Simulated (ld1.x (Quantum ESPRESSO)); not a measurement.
# Ta: generating and testing a PAW potential, part 2 of 2

Do these settings give a usable potential? It is generated, then checked for transferability, scattering, ghosts and hardness.

ld1.x (Quantum ESPRESSO) 7.5; PBE, scalar-relativistic. The steps go on from the part before.

## Step 3: Testing the new file in other configurations

The input, Ta.test.in:

```
 &input
   title='Ta', zed=73., rel=1, dft='PBE', iswitch=2,
   config='[Xe] 4f14 5d3 6s0.5 6p0'
 /
 &test
   file_pseudo='Ta.UPF', nconf=8,
   configts(1)='4f14 5s2 5p6 5d3 6s0.5 6p0',
   configts(2)='4f14 5s2 5p6 5d3 6s2 6p0',
   configts(3)='4f14 5s2 5p6 5d3 6s1 6p0',
   configts(4)='4f14 5s2 5p6 5d3 6s0 6p0',
   configts(5)='4f13 5s2 5p6 5d4 6s1 6p0',
   configts(6)='4f14 5s1 5p6 5d3 6s2 6p0',
   configts(7)='4f14 5s2 5p6 5d3.5 6s1.5 6p0',
   configts(8)='4f14 5s2 5p5 5d3 6s2 6p0'
 /
```

On the command line:

```console
$ ld1.x < Ta.test.in > Ta.test.out
```

Ta.test.out, the pseudopotential blocks, each with the warnings that came before it:

```text
     ---------------------- Testing the pseudopotential ----------------------

     Ta
     scalar relativistic calculation

     atomic number is 73.00   valence charge is 27.00
     dft =SLA  PW   PBX  PBC   lsd =0 sic =0 latt =0  beta=0.20 tr2=1.0E-14
     mesh =1273 r(mesh) = 100.43799 xmin = -7.00 dx = 0.01250

     n l     nl             e AE (Ry)        e PS (Ry)    De AE-PS (Ry)
     4 3     4F   1(14.00)       -2.64261       -2.64262        0.00002
     1 0     5S   1( 2.00)       -6.19217       -6.19218        0.00001
     2 1     5P   1( 6.00)       -3.72364       -3.72364       -0.00001
     3 2     5D   1( 3.00)       -1.05056       -1.05056       -0.00000
     2 0     6S   1( 0.50)       -1.09898       -1.09898       -0.00000
     3 1     6P   1( 0.00)       -0.69844       -0.69844        0.00000

     eps = 1.1E-15  iter = 12

     Etot =  -31208.017645 Ry,  -15604.008823 Ha, -424606.711057 eV
     Etotps = -1227.385584 Ry,    -613.692792 Ha,  -16699.431605 eV

     Ekin =    1177.058277 Ry,     588.529138 Ha,   16014.693698 eV
     Encl =   -2390.971570 Ry,   -1195.485785 Ha,  -32530.825453 eV
     Ehrt =     616.172547 Ry,     308.086274 Ha,    8383.454590 eV
     Ecxc =    -629.644838 Ry,    -314.822419 Ha,   -8566.754439 eV
     (Ecc =     -96.395899 Ry,     -48.197949 Ha,   -1311.533018 eV)

     ---------------------- End of pseudopotential test ----------------------

     ---------------------- Testing the pseudopotential ----------------------

     Ta
     [...]
     n l     nl             e AE (Ry)        e PS (Ry)    De AE-PS (Ry)
     4 3     4F   1(14.00)       -1.81574       -1.84987        0.03412  !
     1 0     5S   1( 2.00)       -5.36556       -5.36766        0.00211
     2 1     5P   1( 6.00)       -2.89574       -2.90439        0.00864  !
     3 2     5D   1( 3.00)       -0.26390       -0.26567        0.00177
     2 0     6S   1( 2.00)       -0.40000       -0.39818       -0.00182
     3 1     6P   1( 0.00)       -0.10225       -0.10332        0.00107

     eps = 7.5E-15  iter = 30

     Etot =  -31209.127623 Ry,  -15604.563811 Ha, -424621.813070 eV
     Etotps = -1228.493989 Ry,    -614.246994 Ha,  -16714.512213 eV
     dEtot_ae =      -1.109978 Ry
     dEtot_ps =      -1.108404 Ry,   Delta E=      -0.001573 Ry

     [...]
     ---------------------- End of pseudopotential test ----------------------

     ---------------------- Testing the pseudopotential ----------------------

     Ta
     [...]
     n l     nl             e AE (Ry)        e PS (Ry)    De AE-PS (Ry)
     4 3     4F   1(14.00)       -2.34510       -2.35731        0.01222  !
     1 0     5S   1( 2.00)       -5.89499       -5.89483       -0.00015
     2 1     5P   1( 6.00)       -3.42663       -3.42941        0.00279
     3 2     5D   1( 3.00)       -0.77071       -0.77108        0.00037
     2 0     6S   1( 1.00)       -0.85403       -0.85287       -0.00116
     3 1     6P   1( 0.00)       -0.48603       -0.48546       -0.00058

     eps = 8.7E-15  iter = 37

     Etot =  -31208.505287 Ry,  -15604.252643 Ha, -424613.345757 eV
     Etotps = -1227.873064 Ry,    -613.936532 Ha,  -16706.064109 eV
     dEtot_ae =      -0.487641 Ry
     dEtot_ps =      -0.487480 Ry,   Delta E=      -0.000161 Ry

     [...]
     ---------------------- End of pseudopotential test ----------------------

     ---------------------- Testing the pseudopotential ----------------------

     Ta
     [...]
     n l     nl             e AE (Ry)        e PS (Ry)    De AE-PS (Ry)
     4 3     4F   1(14.00)       -2.95963       -2.94687       -0.01276  !
     1 0     5S   1( 2.00)       -6.50856       -6.50988        0.00132
     2 1     5P   1( 6.00)       -4.03906       -4.03667       -0.00239
     3 2     5D   1( 3.00)       -1.34589       -1.34601        0.00012
     2 0     6S   1( 0.00)       -1.35483       -1.35683        0.00200
     3 1     6P   1( 0.00)       -0.92183       -0.92501        0.00318

     eps = 4.5E-15  iter = 30

     Etot =  -31207.404855 Ry,  -15603.702428 Ha, -424598.373628 eV
     Etotps = -1226.772129 Ry,    -613.386064 Ha,  -16691.085116 eV
     dEtot_ae =       0.612790 Ry
     dEtot_ps =       0.613456 Ry,   Delta E=      -0.000666 Ry

     [...]
     ---------------------- End of pseudopotential test ----------------------

     Warning: n=1, l=0 expected 0 nodes, found 1
     Warning: n=2, l=1 expected 0 nodes, found 2
     Warning: n=4, l=3 expected 0 nodes, found 1
     ---------------------- Testing the pseudopotential ----------------------

     Ta
     [...]
     n l     nl             e AE (Ry)        e PS (Ry)    De AE-PS (Ry)
     4 3     4F   1(13.00)       -2.97844       -3.10999        0.13156  !
     1 0     5S   1( 2.00)       -6.20533       -6.14024       -0.06509  !
     2 1     5P   1( 6.00)       -3.66279       -3.72900        0.06621  !
     3 2     5D   1( 4.00)       -0.86698       -0.90374        0.03676  !
     2 0     6S   1( 1.00)       -0.88175       -0.85522       -0.02653  !
     3 1     6P   1( 0.00)       -0.49682       -0.45292       -0.04390  !

     eps = 9.7E-15  iter = 62

     Etot =  -31206.661502 Ry,  -15603.330751 Ha, -424588.259789 eV
     Etotps = -1225.982129 Ry,    -612.991065 Ha,  -16680.336626 eV
     dEtot_ae =       1.356143 Ry
     dEtot_ps =       1.403455 Ry,   Delta E=      -0.047312 Ry

     [...]
     ---------------------- End of pseudopotential test ----------------------

     ---------------------- Testing the pseudopotential ----------------------

     Ta
     [...]
     n l     nl             e AE (Ry)        e PS (Ry)    De AE-PS (Ry)
     4 3     4F   1(14.00)       -2.84577       -2.86407        0.01829  !
     1 0     5S   1( 1.00)       -6.31716       -6.32665        0.00949  !
     2 1     5P   1( 6.00)       -3.79484       -3.82328        0.02843  !
     3 2     5D   1( 3.00)       -0.99030       -1.01157        0.02127  !
     2 0     6S   1( 2.00)       -0.95141       -0.94938       -0.00203
     3 1     6P   1( 0.00)       -0.53946       -0.53202       -0.00744  !

     eps = 6.4E-15  iter = 38

     Etot =  -31203.306535 Ry,  -15601.653267 Ha, -424542.613137 eV
     Etotps = -1222.665167 Ry,    -611.332583 Ha,  -16635.207050 eV
     dEtot_ae =       4.711110 Ry
     dEtot_ps =       4.720418 Ry,   Delta E=      -0.009308 Ry

     [...]
     ---------------------- End of pseudopotential test ----------------------

     ---------------------- Testing the pseudopotential ----------------------

     Ta
     [...]
     n l     nl             e AE (Ry)        e PS (Ry)    De AE-PS (Ry)
     4 3     4F   1(14.00)       -1.74936       -1.76079        0.01143  !
     1 0     5S   1( 2.00)       -5.29966       -5.29655       -0.00310
     2 1     5P   1( 6.00)       -2.83483       -2.83710        0.00227
     3 2     5D   1( 3.50)       -0.22638       -0.22681        0.00043
     2 0     6S   1( 1.50)       -0.38103       -0.38004       -0.00099
     3 1     6P   1( 0.00)       -0.09494       -0.09719        0.00225

     eps = 8.8E-15  iter = 28

     Etot =  -31209.054965 Ry,  -15604.527483 Ha, -424620.824513 eV
     Etotps = -1228.422433 Ry,    -614.211216 Ha,  -16713.538648 eV
     dEtot_ae =      -1.037320 Ry
     dEtot_ps =      -1.036849 Ry,   Delta E=      -0.000471 Ry

     [...]
     ---------------------- End of pseudopotential test ----------------------

     Warning: n=3, l=2 expected 0 nodes, found 1
     ---------------------- Testing the pseudopotential ----------------------

     Ta
     [...]
     n l     nl             e AE (Ry)        e PS (Ry)    De AE-PS (Ry)
     4 3     4F   1(14.00)       -2.75737       -2.88068        0.12330  !
     1 0     5S   1( 2.00)       -6.26199       -6.28451        0.02251  !
     2 1     5P   1( 5.00)       -3.75261       -3.79134        0.03872  !
     3 2     5D   1( 3.00)       -0.97407       -0.98892        0.01485  !
     2 0     6S   1( 2.00)       -0.95056       -0.94334       -0.00722  !
     3 1     6P   1( 0.00)       -0.53995       -0.53401       -0.00594  !

     eps = 3.7E-15  iter = 60

     Etot =  -31205.821618 Ry,  -15602.910809 Ha, -424576.832591 eV
     Etotps = -1225.160647 Ry,    -612.580323 Ha,  -16669.159787 eV
     dEtot_ae =       2.196027 Ry
     dEtot_ps =       2.224938 Ry,   Delta E=      -0.028911 Ry

     [...]
     ---------------------- End of pseudopotential test ----------------------
```

Excitation and ionisation energies from 4f14 5s2 5p6 5d3 6s0.5 6p0, with the error of the potential. A star marks tests that logged a warning.

| valence configuration | charge | ΔE all-electron (eV) | error AE − PS (meV) |
| --- | --- | --- | --- |
| 4f14 5s2 5p6 5d3 6s2 6p0 | 0 | -15.102 | -21 |
| 4f14 5s2 5p6 5d3 6s1 6p0 | +1 | -6.635 | -2.2 |
| 4f14 5s2 5p6 5d3 6s0 6p0 | +2 | 8.337 | -9.1 |
| 4f13 5s2 5p6 5d4 6s1 6p0 * | +1 | 18.451 | -644 |
| 4f14 5s1 5p6 5d3 6s2 6p0 | +1 | 64.098 | -127 |
| 4f14 5s2 5p6 5d3.5 6s1.5 6p0 | 0 | -14.113 | -6.4 |
| 4f14 5s2 5p5 5d3 6s2 6p0 * | +1 | 29.878 | -393 |

## Step 4: Scattering by logarithmic derivatives

Taken from the files of the generation run. The phase is arctan(r·u′/u) with u = r·R, unwrapped, with energies in Ry. A pole is an energy at which the radial function vanishes at the test radius. The pseudo phase is shifted by a multiple of π to meet the all-electron one at the reference energy. Levels narrower than the energy grid can be missing from the poles. Left out: p, where the overlap operator is not positive , so their phases aren't trusted. The last column is the largest difference on the grid between −1 and +1 Ry.

| channel | radius (bohr) | reference (Ry) | poles AE | poles PS | window around the reference with phases within 0.05 rad (Ry) | largest difference near zero (rad) |
| --- | --- | --- | --- | --- | --- | --- |
| s | 2.69 | -1.10 | -6.16, 1.36 | -6.16, 1.37 | below 4.7 | 0.001 |
| d | 2.69 | -1.05 | -0.44 | -0.44 | below 2.1 | 0.001 |
| f | 2.69 | -2.64 | -2.63, 2.95 | -2.63, 2.94 | the whole range | 0.001 |

Phases (rad) along the scan:

```tsv
E (Ry)	d AE	d PS	s AE	s PS
-8.00	1.431	1.431	1.418	1.418
-7.52	1.426	1.426	1.411	1.411
-7.04	1.420	1.420	1.401	1.401
-6.56	1.413	1.413	1.380	1.380
-6.08	1.406	1.406	-1.694	-1.693
-5.60	1.397	1.397	-1.748	-1.748
-5.12	1.387	1.387	-1.767	-1.767
-4.64	1.375	1.375	-1.785	-1.785
-4.16	1.360	1.360	-1.807	-1.807
-3.68	1.340	1.340	-1.835	-1.835
-3.20	1.313	1.313	-1.874	-1.874
-2.72	1.272	1.272	-1.934	-1.934
-2.24	1.199	1.199	-2.036	-2.036
-1.76	1.019	1.019	-2.251	-2.251
-1.28	0.009	0.008	-2.848	-2.848
-0.80	-1.369	-1.369	-3.886	-3.886
-0.32	-1.610	-1.610	-4.355	-4.355
0.16	-1.720	-1.721	-4.535	-4.535
0.64	-1.816	-1.817	-4.629	-4.628
1.12	-1.943	-1.946	-4.689	-4.688
1.60	-2.188	-2.198	-4.734	-4.733
2.08	-2.856	-2.900	-4.772	-4.771
2.56	-3.883	-3.927	-4.809	-4.807
3.04	-4.309	-4.332	-4.850	-4.846
3.52	-4.477	-4.492	-4.900	-4.892
4.00	-4.566	-4.578	-4.971	-4.956
4.48	-4.621	-4.633	-5.091	-5.059
4.96	-4.661	-4.673	-5.354	-5.264
```

## Step 5: Cutoff and ghost test in a Bessel basis

This step uses the generator's waves and projectors in a separate script. Basis: spherical Bessel functions vanishing at 20 bohr, q² up to the cutoff; potential fixed at the reference.

No cutoffs are read. The overlap operator is not positive in p (lowest eigenvalue -0.612), so the test is not defined there. Ghost test: ghost state, bound below the all-electron valence or empty levels of the same l: s at -153.9 eV (p not tested).

## Step 6: Summary of results

What follows sums up all 2 parts.

| quantity | value |
| --- | --- |
| cutoffs | not determined |
| bound ghosts | s at -153.85 eV |
| largest test error (AE − PS) | -644 meV, for 4f13 5s2 5p6 5d4 6s1 6p0 (one of 2 tests with a warning) |
| largest phase difference near zero energy, channels read | 0.001 rad |
| lowest eigenvalue of the overlap (Bessel basis) | -0.612 (p) |

What this shows: A bound ghost (s) makes it unfit for use: electrons can fall into a state that the atom doesn't have. The overlap operator is not positive definite in p, so a plane-wave run would break down once the basis is large enough. The worst unpolarised test, 4f13 5s2 5p6 5d4 6s1 6p0, is off by 644 meV on 18.5 eV; by total energies transferability rates as poor. No cutoffs are read. Near zero energy the phases of the channels with partial waves that could be evaluated agree within 0.001 rad.

Timing: the run behind this took 3.9 s (wall time) on one thread of Arm Neoverse V1. The machine was shared with other jobs, which can slow a run.
